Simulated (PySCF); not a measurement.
# H3NRa (Ra(NH3)2+): the cost of one run

Method: PBE0, Ra CRENBL with ECP78, N def2-SVP, H def2-SVP; scalar-relativistic core potentials, no spin–orbit coupling; program: PySCF 2.14.0.

1 further run of the same task is left out (for a known fault of the program).

### Step 1. Where the work starts

5 atoms, charge 2, spin multiplicity 1.

Bond lengths: Ra1–N2 2.890 Å, N2–H3 1.020 Å, N2–H4 1.020 Å, N2–H5 1.020 Å. Angles: Ra1–N2–H3 113.0°, Ra1–N2–H4 113.0°, Ra1–N2–H5 113.0°, H3–N2–H4 105.8°, H3–N2–H5 105.8°, H4–N2–H5 105.8°.

As a file:

```
Ra    0.00000    0.00000    0.00000
N     0.00000    0.00000    2.89000
H     0.93920    0.00000    3.28800
H    -0.46960    0.81330    3.28800
H    -0.46960   -0.81330    3.28800
```

Formal oxidation states: Ra +2.

### Step 2. SCF at the start, singlet

The input, run.py (the lines that set the calculation):

```python
mol = gto.M(atom='''
Ra     0.00000     0.00000     0.00000
N      0.00000     0.00000     2.89000
H      0.93920     0.00000     3.28800
H     -0.46960     0.81330     3.28800
H     -0.46960    -0.81330     3.28800''',
    basis={'Ra': 'CRENBL', 'N': 'def2-SVP', 'H': 'def2-SVP'},
    ecp={'Ra': 'CRENBL'},
    charge=2, spin=0)
mf = dft.RKS(mol, xc='PBE0')
mf.grids.atom_grid = (50, 194)
mf = mf.density_fit()  # fitting sets: Ra AutoAux, N def2-universal-JKFIT, H def2-universal-JKFIT
mf.conv_tol = 1e-08; mf.max_cycle = 55
mf.kernel(dm0)  # dm0: free metal ions and neutral atoms
```

The run is started by

```console
$ OMP_NUM_THREADS=2 python run.py
```

Q: Estimate wall time and peak memory on 2 threads of Arm Neoverse V1, shared host.

About 1.4 s, with a peak of 0.33 GiB.
